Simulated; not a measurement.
# Mn3Cu: magnetic states

Aim, for Mn3Cu: find which magnetic order is lowest.

Computed with an electronic-structure code (DFT PBEsol, scalar-relativistic, plane waves, PAW for the base; runs at other levels say so in their headings and inputs, unless a step's input says otherwise).

1 further run of the same task is left out (set aside as unsound or not needed). Runs told in other sessions of the task aren't counted.

## (1) Starting point

It takes space group Fm-3m (No. 225, cubic). The conventional cell has a = 5.678 Å, b = 5.678 Å, c = 5.678 Å, α = 90.00°, β = 90.00°, γ = 90.00°. Mn (site symmetry -43m) has 4 Mn at 2.46 Å and 4 Cu at 2.46 Å in its first shell of neighbours. Mn (site symmetry m-3m) has 8 Mn at 2.46 Å in its first shell of neighbours. Around Cu (site symmetry m-3m) lie 8 Mn at 2.46 Å.

As a file:

```cif
data_structure
_symmetry_space_group_name_H-M 'Fm-3m'
_symmetry_Int_Tables_number 225
_cell_length_a 5.6777
_cell_length_b 5.6777
_cell_length_c 5.6777
_cell_angle_alpha 90.000
_cell_angle_beta 90.000
_cell_angle_gamma 90.000
_cell_volume 183.02
loop_
_atom_site_label
_atom_site_type_symbol
_atom_site_symmetry_multiplicity
_atom_site_Wyckoff_symbol
_atom_site_fract_x
_atom_site_fract_y
_atom_site_fract_z
_atom_site_occupancy
Mn1 Mn 8 c 0.25000 0.75000 0.75000 1
Mn2 Mn 4 b 0.50000 0.00000 0.00000 1
Cu1 Cu 4 a 0.00000 0.00000 0.00000 1
```

It is the result of an earlier relaxation at this level (volume 11.44 Å³/atom; gap on the mesh: none (metal), site moments up to 2.3 μB).

This is a hypothetical structure, made by putting the elements on a prototype's sites.

## (2) Magnetic start with r2SCAN: no spin polarisation

The input, input.yaml:

```yaml
crystal:
  lattice:
    - [0.0, 2.8388306464, 2.8388306464]
    - [2.8388306464, 0.0, 2.8388306464]
    - [2.8388306464, 2.8388306464, 0.0]
  atoms:
    - { symbol: Mn, position: [0.25, 0.25, 0.25] }
    - { symbol: Mn, position: [0.75, 0.75, 0.75] }
    - { symbol: Mn, position: [0.5, 0.5, 0.5] }
    - { symbol: Cu, position: [0.0, 0.0, 0.0] }
basis:
  ecutwfc: 500
kpoints:
  mp_grid: { grid: [12, 12, 12] }
hamiltonian:
  xc: r2scan
scf:
  occupations: { method: gaussian, width: 0.1 }
  lower_state_search: "off"
output:
  forces: true
  stress: true
  eigenvalues: true
```

Command:

```bash
$ dft run input.yaml --threads 1 --pin off --max-ram 2560MiB --backend cpu --events-out ev --progress --plain --runs-dir out
```

The program printed, shortened:

```text
Warning: RAYON_NUM_THREADS=1 ignored (pool sized by the plan → 1); use --threads N
[...]
Pseudopotentials: kind: paw
Pseudopotential: Mn, paw, valence charge 15, recommended cutoff 500 eV (meta_gga), Mn.paw
Pseudopotential: Cu, paw, valence charge 19, recommended cutoff 500 eV (meta_gga), Cu.paw
Functional definition: r2SCAN
[...]
Crystal: 4 atoms, lattice volume = 45.756 Å³
Basis set: ecut = 500 eV, 1211 PW (Γ), exchange–correlation on 120×120×120 points (64 copies of the dense FFT grid, shifted against one another)
Bands: 39, of which v1, the nominal top of the filled ones, is band 32 counted from 1 (31 counted from 0)
Symmetry: 48 space group operations
Space group: Fm-3m (ITA 225), of the structure as read, at distance tolerance 3.6e-5 Å
k-points: 72 of 1728
[...]
SCF iter   1: F=-18339.120292 eV  HF=-18340.401239 eV  |F-HF|=1.28e0  |Δ(HF+E_count)|=         —  Δρ=5.93e-2  dr2=1.49e0  dr2_τ=1.03e-1  ethr=1.77e-3  ⟨swp⟩=3.6  Hψ=9710  notcnv=0
[...]
SCF iter  13: F=-18340.426504 eV  HF=-18340.426504 eV  |F-HF|=2.03e-8  |Δ(HF+E_count)|=   1.18e-8  Δρ=7.40e-6  dr2=1.76e-8  dr2_τ=2.65e-10  ethr=1.56e-10  ⟨swp⟩=3.0  Hψ=10625  notcnv=0
[...]
SCF converged after 13 iterations
Free energy (F): -18340.426504 eV
[...]
E sigma→0 (E₀):  -18340.413164 eV
Entropy (-TS):   -0.026680 eV (-6.670 meV/atom)
Fermi energy:    18.585401 eV
[...]
--- Forces (eV/Å), atoms counted from 1 ---
  atom   1  Mn     0.00000000     0.00000000     0.00000000
  atom   2  Mn     0.00000000     0.00000000     0.00000000
  atom   3  Mn     0.00000000    -0.00000000    -0.00000000
  atom   4  Cu    -0.00000000     0.00000000    -0.00000000
[...]
--- Stress (GPa, compression-positive) ---
      -14.716164       0.000000       0.000000
        0.000000     -14.716164       0.000000
       -0.000000      -0.000000     -14.716164
  P = ⅓ Tr σ = -14.7162 GPa (-147.162 kbar)
--- Band table (eV; the first three rows and the last of 72) ---
[...]
```

Wall time 38 s (1 thread of Intel Xeon at 2.50GHz (Skylake/Cascade Lake), shared host); peak memory 0.55 GiB.

Result: -4585.1033 eV/atom at zero smearing, pressure -14.72 GPa and no gap on the mesh.

## (3) Magnetic start with r2SCAN: ferromagnetic

input.yaml: that of step 2 with these lines changed.

```diff
@@ -6,5 +6,5 @@
   atoms:
-    - { symbol: Mn, position: [0.25, 0.25, 0.25] }
-    - { symbol: Mn, position: [0.75, 0.75, 0.75] }
-    - { symbol: Mn, position: [0.5, 0.5, 0.5] }
+    - { symbol: Mn, position: [0.25, 0.25, 0.25], spin: 4.0 }
+    - { symbol: Mn, position: [0.75, 0.75, 0.75], spin: 4.0 }
+    - { symbol: Mn, position: [0.5, 0.5, 0.5], spin: 4.0 }
     - { symbol: Cu, position: [0.0, 0.0, 0.0] }
@@ -23 +23,8 @@
   eigenvalues: true
+  populations: true
+  write_density: true
+  write_potential: true
+  elf: true
+  volumetric_format: npy
+magnetization:
+  spin_polarized: true
```

Command:

```bash
$ dft run input.yaml --threads 1 --pin off --max-ram 2560MiB --backend cpu --events-out ev --progress --plain --runs-dir out
```

The program printed:

```text
Warning: RAYON_NUM_THREADS=1 ignored (pool sized by the plan → 1); use --threads N
Engine: dft, x86_64-unknown-linux-gnu
[... 4 set-up lines as earlier in the session ...]
  parameter k0 = 0.174
  parameter k1 = 0.065
  parameter a1 = 4.9479
  exchange = r2scan_x(k0 = k0, k1 = k1, a1 = a1)
  correlation = r2scan_c
Crystal: 4 atoms, lattice volume = 45.756 Å³
Basis set: ecut = 500 eV, 1211 PW (Γ), exchange–correlation on 120×120×120 points (64 copies of the dense FFT grid, shifted against one another)
Bands: 46, of which v1, the nominal top of the filled ones, is band 32 counted from 1 (31 counted from 0)
[... 2 set-up lines as earlier in the session ...]
Magnetic group: BNS 225.116 (UNI 1618), of the structure as read, at distance tolerance 3.6e-5 Å
k-points: 72 of 1728
Non-local potential: Mn, projectors of the file, l = 0: 3, l = 1: 2, l = 2: 3, l = 3: 1
Non-local potential: Cu, projectors of the file, l = 0: 3, l = 1: 2, l = 2: 3, l = 3: 1
PAW form: soft (Blöchl's): semilocal exchange-correlation on the pseudo side does not see the compensation charge
PAW frozen core: Mn, regenerated for the run's functional (the file was generated under x = pbe(κ = 0.804, μ = 0.2195149727645171), c = pbe(β = 0.06672455060314922))
PAW frozen core: Cu, regenerated for the run's functional (the file was generated under x = pbe(κ = 0.804, μ = 0.2195149727645171), c = pbe(β = 0.06672455060314922))
PAW one-centre angular grid: Mn, 590 points (default); XC on 160 Gauss nodes
PAW one-centre angular grid: Cu, 590 points (default); XC on 160 Gauss nodes
Initial density: superposition of atomic densities (chi_scale 0.1, normalization cell)
Starting moments: Σ|m| = 12 μB on 3 of 4 sites
Initial wavefunctions: pseudopotential atomic-orbital guess
Functional: x = r2scan, c = r2scan; τ floored in thin density (d = 2e-4 eV/Å³)
SCF iter   1: F=-18196.675316 eV  HF=-18347.367586 eV  |F-HF|=1.51e2  |Δ(HF+E_count)|=         —  Δρ=3.74e-1 (↑2.77e-1 ↓3.74e-1)  dr2=1.63e2  dr2_τ=3.02e-1  dr2_m=2.38e0  M=8.836 μB ∫|m|=9.249 μB  β_m=0.30  ethr=3.10e-3  ⟨swp⟩=5.2  Hψ=21928  notcnv=0  defer=63
preconditioner: auto → Kerker (q_TF=auto, 2.885 Å⁻¹)  [metal: Δε(μ)=0.003 eV  Ē_g=9.536 eV  σ=0.100 eV  W_gap=0.01  n_scr=14 (ndim 8)  ℏωp=31.1 eV  f_vac=0.000  D(μ)=7.61/eV (n_scr^D=136)]
spin=Collinear: Kerker preconditioning applied to the charge; magnetization (m = ρ↑ − ρ↓) channel mixes plain (no charge-response kernel on spin).
SCF iter   2: F=-18309.562077 eV  HF=-18349.562991 eV  |F-HF|=4.00e1  |Δ(HF+E_count)|=    2.20e0  Δρ=1.62e-1 (↑1.62e-1 ↓1.55e-1)  dr2=2.48e1  dr2_τ=1.79e-1  dr2_m=4.85e-1  M=10.420 μB ∫|m|=10.693 μB  β_m=0.30  ethr=3.10e-3  ⟨swp⟩=3.8  Hψ=19296  notcnv=0  defer=637  κ⁻¹=1.0e0(r=1)
SCF iter   3: F=-18337.536309 eV  HF=-18341.486985 eV  |F-HF|=3.95e0  |Δ(HF+E_count)|=    8.08e0  Δρ=7.16e-2 (↑7.16e-2 ↓4.79e-2)  dr2=3.20e0  dr2_τ=2.80e-2  dr2_m=2.07e-1  M=10.604 μB ∫|m|=10.923 μB  β_m=0.30  ethr=3.10e-3  ⟨swp⟩=3.2  Hψ=18276  notcnv=0  defer=646  κ⁻¹=1.4e-3(r=2)
SCF iter   4: F=-18340.888931 eV  HF=-18341.107615 eV  |F-HF|=2.19e-1  |Δ(HF+E_count)|=   3.79e-1  Δρ=4.19e-2 (↑2.01e-2 ↓4.19e-2)  dr2=3.98e-1  dr2_τ=5.85e-3  dr2_m=3.66e-1  M=10.670 μB ∫|m|=11.054 μB  β_m=0.30  ethr=3.10e-3  ⟨swp⟩=3.0  Hψ=15171  notcnv=0  defer=653  κ⁻¹=3.8e-4(r=3)
SCF iter   5: F=-18341.076229 eV  HF=-18341.220125 eV  |F-HF|=1.44e-1  |Δ(HF+E_count)|=   1.13e-1  Δρ=3.05e-2 (↑1.35e-2 ↓3.05e-2)  dr2=1.97e-1  dr2_τ=3.17e-3  dr2_m=1.89e-1  M=10.610 μB ∫|m|=11.036 μB  β_m=1.20  ethr=6.22e-4  ⟨swp⟩=2.0  Hψ=9694  notcnv=0  defer=653
Mixer restart at iter 5: flushing history
spin-set hold released at iteration 5 (the charge has settled, or the pull on large starting moments outlasts its swing): the magnetisation degrees of freedom join the quasi-Newton model from the next iteration; the mixer history was flushed
SCF iter   6: F=-18341.285014 eV  HF=-18341.180997 eV  |F-HF|=1.04e-1  |Δ(HF+E_count)|=   3.91e-2  Δρ=1.70e-2 (↑5.69e-3 ↓1.70e-2)  dr2=8.65e-2  dr2_τ=4.91e-4  dr2_m=1.97e-2  M=10.472 μB ∫|m|=11.007 μB  β_m=1.20  ethr=3.07e-4  ⟨swp⟩=2.1  Hψ=12537  notcnv=0  defer=653  κ⁻¹=1.0e0(r=1)
SCF iter   7: F=-18341.339743 eV  HF=-18341.267014 eV  |F-HF|=7.27e-2  |Δ(HF+E_count)|=   8.60e-2  Δρ=5.90e-3 (↑5.90e-3 ↓5.33e-3)  dr2=1.78e-2  dr2_τ=1.06e-4  dr2_m=2.94e-4  M=10.476 μB ∫|m|=11.022 μB  β_m=1.20  ethr=1.35e-4  ⟨swp⟩=2.0  Hψ=13042  notcnv=0  defer=648  κ⁻¹=5.0e-3(r=2)
SCF iter   8: F=-18341.345339 eV  HF=-18341.315487 eV  |F-HF|=2.99e-2  |Δ(HF+E_count)|=   4.85e-2  Δρ=5.18e-3 (↑3.70e-3 ↓5.18e-3)  dr2=1.29e-2  dr2_τ=5.10e-5  dr2_m=5.35e-4  M=10.457 μB ∫|m|=11.014 μB  β_m=1.20  ethr=2.79e-5  ⟨swp⟩=2.0  Hψ=10010  notcnv=0  defer=648  κ⁻¹=3.1e-3(r=3)
SCF iter   9: F=-18341.348306 eV  HF=-18341.348066 eV  |F-HF|=2.40e-4  |Δ(HF+E_count)|=   3.26e-2  Δρ=3.06e-3 (↑1.88e-3 ↓3.06e-3)  dr2=5.96e-3  dr2_τ=1.86e-5  dr2_m=2.00e-4  M=10.433 μB ∫|m|=10.992 μB  β_m=1.20  ethr=2.02e-5  ⟨swp⟩=2.0  Hψ=11180  notcnv=0  defer=648  κ⁻¹=7.1e-4(r=4)
SCF iter  10: F=-18341.350106 eV  HF=-18341.349952 eV  |F-HF|=1.54e-4  |Δ(HF+E_count)|=   1.89e-3  Δρ=7.07e-4 (↑7.07e-4 ↓6.82e-4)  dr2=6.19e-4  dr2_τ=6.29e-6  dr2_m=4.50e-6  M=10.417 μB ∫|m|=10.974 μB  β_m=1.20  ethr=9.32e-6  ⟨swp⟩=2.0  Hψ=8819  notcnv=0  defer=648  κ⁻¹=1.8e-4(r=5)
SCF iter  11: F=-18341.350863 eV  HF=-18341.350511 eV  |F-HF|=3.52e-4  |Δ(HF+E_count)|=   5.59e-4  Δρ=4.36e-4 (↑2.97e-4 ↓4.36e-4)  dr2=1.02e-4  dr2_τ=1.34e-6  dr2_m=5.65e-6  M=10.417 μB ∫|m|=10.976 μB  β_m=1.20  ethr=9.67e-7  ⟨swp⟩=2.0  Hψ=10999  notcnv=0  defer=648  κ⁻¹=2.2e-5(r=6)
SCF iter  12: F=-18341.350893 eV  HF=-18341.350756 eV  |F-HF|=1.37e-4  |Δ(HF+E_count)|=   2.45e-4  Δρ=4.93e-4 (↑2.41e-4 ↓4.93e-4)  dr2=1.37e-4  dr2_τ=6.21e-7  dr2_m=1.14e-5  M=10.415 μB ∫|m|=10.974 μB  β_m=1.20  ethr=1.59e-7  ⟨swp⟩=2.0  Hψ=9583  notcnv=0  defer=648  κ⁻¹=4.7e-6(r=7)
SCF iter  13: F=-18341.350951 eV  HF=-18341.350922 eV  |F-HF|=2.88e-5  |Δ(HF+E_count)|=   1.66e-4  Δρ=2.45e-4 (↑1.53e-4 ↓2.45e-4)  dr2=3.96e-5  dr2_τ=1.98e-7  dr2_m=1.90e-6  M=10.412 μB ∫|m|=10.971 μB  β_m=1.20  ethr=1.59e-7  ⟨swp⟩=2.0  Hψ=9672  notcnv=0  defer=648  κ⁻¹=1.9e-6(r=8)
SCF iter  14: F=-18341.350965 eV  HF=-18341.350942 eV  |F-HF|=2.30e-5  |Δ(HF+E_count)|=   1.98e-5  Δρ=1.52e-4 (↑6.20e-5 ↓1.52e-4)  dr2=1.10e-5  dr2_τ=8.94e-8  dr2_m=1.28e-6  M=10.409 μB ∫|m|=10.969 μB  β_m=1.20  ethr=6.19e-8  ⟨swp⟩=2.0  Hψ=9394  notcnv=0  defer=648  κ⁻¹=9.0e-6(r=8)
SCF iter  15: F=-18341.350969 eV  HF=-18341.350956 eV  |F-HF|=1.24e-5  |Δ(HF+E_count)|=   1.45e-5  Δρ=7.46e-5 (↑2.78e-5 ↓7.46e-5)  dr2=1.91e-6  dr2_τ=2.28e-8  dr2_m=4.28e-7  M=10.409 μB ∫|m|=10.969 μB  β_m=1.20  ethr=1.72e-8  ⟨swp⟩=2.5  Hψ=8348  notcnv=0  defer=648  κ⁻¹=5.9e-5(r=8)
SCF iter  16: F=-18341.350970 eV  HF=-18341.350969 eV  |F-HF|=1.19e-6  |Δ(HF+E_count)|=   1.28e-5  Δρ=3.04e-5 (↑1.14e-5 ↓3.04e-5)  dr2=3.26e-7  dr2_τ=1.78e-9  dr2_m=5.17e-8  M=10.410 μB ∫|m|=10.969 μB  β_m=1.20  ethr=2.98e-9  ⟨swp⟩=2.0  Hψ=10586  notcnv=0  defer=648  κ⁻¹=1.4e-5(r=8)
SCF iter  17: F=-18341.350971 eV  HF=-18341.350970 eV  |F-HF|=9.60e-8  |Δ(HF+E_count)|=   1.36e-6  Δρ=4.65e-6 (↑4.65e-6 ↓3.93e-6)  dr2=1.21e-8  dr2_τ=2.57e-10  dr2_m=6.31e-10  M=10.410 μB ∫|m|=10.969 μB  β_m=1.20  ethr=1.56e-10  ⟨swp⟩=13.6  Hψ=49930  notcnv=0  κ⁻¹=4.0e-6(r=8)
SCF iter  18: F=-18341.350971 eV  HF=-18341.350971 eV  |F-HF|=6.51e-8  |Δ(HF+E_count)|=   4.84e-8  Δρ=4.22e-6 (↑3.65e-6 ↓4.22e-6)  dr2=8.51e-9  dr2_τ=1.86e-10  dr2_m=6.24e-10  M=10.410 μB ∫|m|=10.969 μB  β_m=1.20  ethr=1.88e-11  ⟨swp⟩=7.4  Hψ=34787  notcnv=0  κ⁻¹=2.7e-6(r=8)
SCF iter  19: F=-18341.350971 eV  HF=-18341.350971 eV  |F-HF|=1.70e-8  |Δ(HF+E_count)|=   5.90e-8  Δρ=1.72e-6 (↑1.72e-6 ↓1.63e-6)  dr2=1.47e-9  dr2_τ=3.46e-11  dr2_m=2.61e-10  M=10.410 μB ∫|m|=10.969 μB  ethr=1.33e-11  ⟨swp⟩=7.5  Hψ=35449  notcnv=0
SCF 1 converged in 19 iterations: F = -18341.350971 eV  dr2 = 1.47e-9
this state was not tested for a lower state beside it, because the mixer in use, unlike msr1, does not test its closes by its own steps (another_mixer; see scf.mixing.algorithm and scf.lower_state_search)
SCF converged after 19 iterations
Magnetization: 10.4102 μB (37.2051 up, 26.7949 down)
Absolute magnetization: 10.9782 μB (∫|ρ↑−ρ↓|, with the PAW one-centre terms)
Spin contamination: 0.2676 ħ² per cell (⟨S²⟩ above its minimum at these occupations)
Per-site moments (μB) at R_I (Å): [(3.296748661840496, 1.014131025939982), (3.2967486618404953, 1.014131025939982), (3.309916743569369, 1.014131025939982), (0.2648107370927534, 1.014131025939982)]
Free energy (F): -18341.350971 eV
Harris-Foulkes:  -18341.350971 eV  (|F-HF|=1.70e-8)
Internal energy: -18341.328104 eV  (E = F + TS)
E sigma→0 (E₀):  -18341.339537 eV
Entropy (-TS):   -0.022867 eV (-5.717 meV/atom)
Fermi energy:    18.903380 eV
--- Per-component energies (eV) ---
  E_band       = -935.768799
  E_kinetic    = 1220.802512
  E_local      = -9035.213159  (includes V_loc(G=0)·N_el)
  E_nonlocal   = 1132.522611
  E_hartree    = 3876.265291
  E_xc         = -416.710026
  E_vxc        = -615.230071  (∫ρ·V_xc dr)
  E_paw        = -5610.425673  (= ΣΔE_a)
  E_vpaw       = -1433.959853  (= ΣTr[D̂ρ^β])
  E_aug_tail   = 0.000137  (compensation charges beyond the density's cutoff)
  E_vtau       = 42.779937  (kinetic-family band-sum trace: ∫τ·v_τ [+ j·A + Jᵃ·Aᵃ] dr)
  E_ewald      = -9507.419559
  E_core_change = -1.150237  (= ΣΔE_core)
  E_smearing   = -0.022867  (= −TS)
  E_closure    = 0.000000  (closes the sum)
  Σ components = -18341.350971   (vs F -18341.350971, Δ=0.00e0)
--- Forces (eV/Å), atoms counted from 1 ---
  atom   1  Mn     0.00000000    -0.00000000     0.00000000
  atom   2  Mn    -0.00000000     0.00000000     0.00000000
  atom   3  Mn     0.00000000     0.00000000    -0.00000000
  atom   4  Cu    -0.00000000     0.00000000    -0.00000000
  max |Σ_I F_I| component: 9.04e-21 eV/Å
--- Stress (GPa, compression-positive) ---
       32.519462       0.000000       0.000000
        0.000000      32.519462      -0.000000
        0.000000      -0.000000      32.519462
  P = ⅓ Tr σ = 32.5195 GPa (325.195 kbar)
--- Band table (eV; the first three rows and the last of 144) ---
  k-point 0 ↑: bands = ["-98.7871", "-65.0620", "-64.9892", "-64.8748", "-54.5721", "-54.5721", "-54.5721", "-32.6154", "-32.6154", "-32.6154", "-32.5535", "-32.5535", "-32.5535", "-32.2956", "-32.2956", "-32.2956", "9.3811", "13.1656", "13.1656", "14.3466", "14.3466", "14.3466", "14.8296", "14.8296", "14.8296", "15.7326", "15.7326", "15.7326", "16.2343", "16.2343", "17.9207", "17.9207", "18.1608", "18.1608", "18.3714", "18.3714", "18.3714", "27.0261", "27.0261", "27.0261", "27.1062", "27.1062", "27.1062", "27.9590", "28.5015", "28.5015"]
  k-point 1 ↑: bands = ["-98.7871", "-65.0599", "-64.9897", "-64.8764", "-54.5721", "-54.5721", "-54.5721", "-32.6266", "-32.6217", "-32.6217", "-32.5481", "-32.5481", "-32.5375", "-32.3009", "-32.2947", "-32.2947", "9.4939", "13.2128", "13.2128", "14.2626", "14.3346", "14.3346", "14.8455", "14.8455", "14.8586", "15.7129", "15.7129", "15.7953", "16.2527", "16.2527", "17.9059", "17.9059", "18.1002", "18.1002", "18.1955", "18.3801", "18.3801", "25.2749", "26.3685", "26.3685", "27.4933", "27.7075", "27.7075", "28.4215", "28.5388", "28.5388"]
  k-point 2 ↑: bands = ["-98.7871", "-65.0539", "-64.9911", "-64.8810", "-54.5721", "-54.5721", "-54.5721", "-32.6416", "-32.6354", "-32.6354", "-32.5370", "-32.5370", "-32.5102", "-32.3141", "-32.2922", "-32.2922", "9.8260", "13.3500", "13.3500", "14.1166", "14.3157", "14.3157", "14.8529", "14.8743", "14.8743", "15.6395", "15.6395", "15.9558", "16.3190", "16.3190", "17.7256", "17.8510", "17.8510", "17.9697", "17.9697", "18.3771", "18.3771", "23.4744", "25.8232", "25.8232", "27.3438", "27.5648", "27.5648", "28.6142", "29.2644", "29.2644"]
  k-point 71 ↓: bands = ["-98.1307", "-60.2525", "-60.2525", "-60.2080", "-53.9311", "-53.9307", "-53.9307", "-28.0683", "-27.9519", "-27.9519", "-27.8597", "-27.7117", "-27.7117", "-27.5909", "-27.5909", "-27.5491", "13.7759", "14.2402", "14.2991", "14.2991", "15.2371", "15.2563", "16.1585", "16.1585", "17.2530", "18.7761", "18.7761", "18.9142", "19.3465", "20.4698", "20.4698", "20.6695", "21.9003", "22.2496", "22.2935", "22.4899", "22.4899", "23.1622", "23.1622", "23.3114", "30.4007", "31.2992", "31.4890", "31.4890", "37.0574", "37.3007"]
--- Löwdin populations: 4 sites ---
  site symbol       q [e]    m [muB]
     0     Mn     14.7819     3.4898
     1     Mn     14.7819     3.4898
     2     Mn     14.8467     3.4767
     3     Cu     18.6788     0.2197
  spilling = 0.014229 (of n_electrons = 64.000000)
```

Run time: 2.2 min. Hardware: 1 thread of Intel Xeon at 2.50GHz (Skylake/Cascade Lake), shared host; peak memory 0.68 GiB.

Per atom:

```
atom  moment in the atom's sphere (μB)  Löwdin electrons
 Mn1                              3.30             14.78
 Mn2                              3.30             14.78
 Mn3                              3.31             14.85
 Cu4                              0.26             18.68
```

The Löwdin counts miss 0.91 of the 64 electrons, which the atomic orbitals do not span, so they are no charges.

The maps below are laid out on this run's own conventional cell (a, b, c = 5.678, 5.678, 5.678 Å).

Density in a lattice plane of the grid's cell (edges 5.68 and 5.68 Å, at 0.000 of the third edge), which holds Mn and Cu.

Ten even steps from ' ' (0.25 e/Å³) to '@' (69.88 e/Å³):
```
==::                  ..::..                  ::
                                                
                                                
                                                
                                                
                                                
                                                
                                                
::..                  ::==::                  ..
==::..              ..++@@++..              ..::
::..                  ::==::                  ..
                                                
                                                
                                                
                                                
                                                
                                                
                                                
==::                  ..::..                  ::
@@++..              ..::==::..              ..++
```
Columns run along the first of these edges and rows up along the second, over one cell in 24 and 20 even steps from the bottom left corner. Atoms in the plane (fractional): Mn at (0.00, 0.50), Mn at (0.50, 0.00), Cu at (0.00, 0.00), Cu at (0.50, 0.50).

ELF in the same plane.

Values, 12 rows by 12 columns:
```
0.42 0.23 0.23 0.40 0.18 0.42 0.67 0.42 0.18 0.40 0.23 0.23
0.18 0.23 0.38 0.39 0.33 0.18 0.17 0.18 0.33 0.39 0.38 0.23
0.37 0.40 0.39 0.35 0.39 0.40 0.37 0.40 0.39 0.35 0.39 0.40
0.17 0.18 0.33 0.39 0.38 0.23 0.18 0.23 0.38 0.39 0.33 0.18
0.67 0.42 0.18 0.40 0.23 0.23 0.42 0.23 0.23 0.40 0.18 0.42
0.91 0.67 0.17 0.37 0.18 0.42 0.93 0.42 0.18 0.37 0.17 0.67
0.67 0.42 0.18 0.40 0.23 0.23 0.42 0.23 0.23 0.40 0.18 0.42
0.17 0.18 0.33 0.39 0.38 0.23 0.18 0.23 0.38 0.39 0.33 0.18
0.37 0.40 0.39 0.35 0.39 0.40 0.37 0.40 0.39 0.35 0.39 0.40
0.18 0.23 0.38 0.39 0.33 0.18 0.17 0.18 0.33 0.39 0.38 0.23
0.42 0.23 0.23 0.40 0.18 0.42 0.67 0.42 0.18 0.40 0.23 0.23
0.93 0.42 0.18 0.37 0.17 0.67 0.91 0.67 0.17 0.37 0.18 0.42
```
Columns run along the first of these edges and rows up along the second, over one cell in 12 and 12 even steps from the bottom left corner. Atoms in the plane (fractional): Mn at (0.00, 0.50), Mn at (0.50, 0.00), Cu at (0.00, 0.00), Cu at (0.50, 0.50).

Both are smooth fields of the valence electrons: close to the nuclei they are not physical.

Spin density (up less down) in a lattice plane of the grid's cell (edges 5.68 and 5.68 Å, at 0.000 of the third edge), which holds Mn and Cu.

Ten even steps from ' ' (-0.04 e/Å³) to '@' (6.56 e/Å³):
```
..                  ::==**==::                  
                      ......                    
                                                
                                                
                                                
                                                
                                                
....                                          ..
**==::                  ..                  ::==
@@##--..              ..::..              ..--##
**==::                  ..                  ::==
....                                          ..
                                                
                                                
                                                
                                                
                                                
                      ......                    
..                  ::==**==::                  
::..              ..--##@@##--..              ..
```
Columns run along the first of these edges and rows up along the second, over one cell in 24 and 20 even steps from the bottom left corner. Atoms in the plane (fractional): Mn at (0.00, 0.50), Mn at (0.50, 0.00), Cu at (0.00, 0.00), Cu at (0.50, 0.50).

Result: -4585.3349 eV/atom at zero smearing, pressure 32.52 GPa and no gap on the mesh. Site moments in spheres: Mn +3.30 (×2), Mn +3.31, Cu +0.26 μB; cell moment 10.41 μB. The log warns that the state wasn't tested for a lower one.

[end of part 1 of 2]
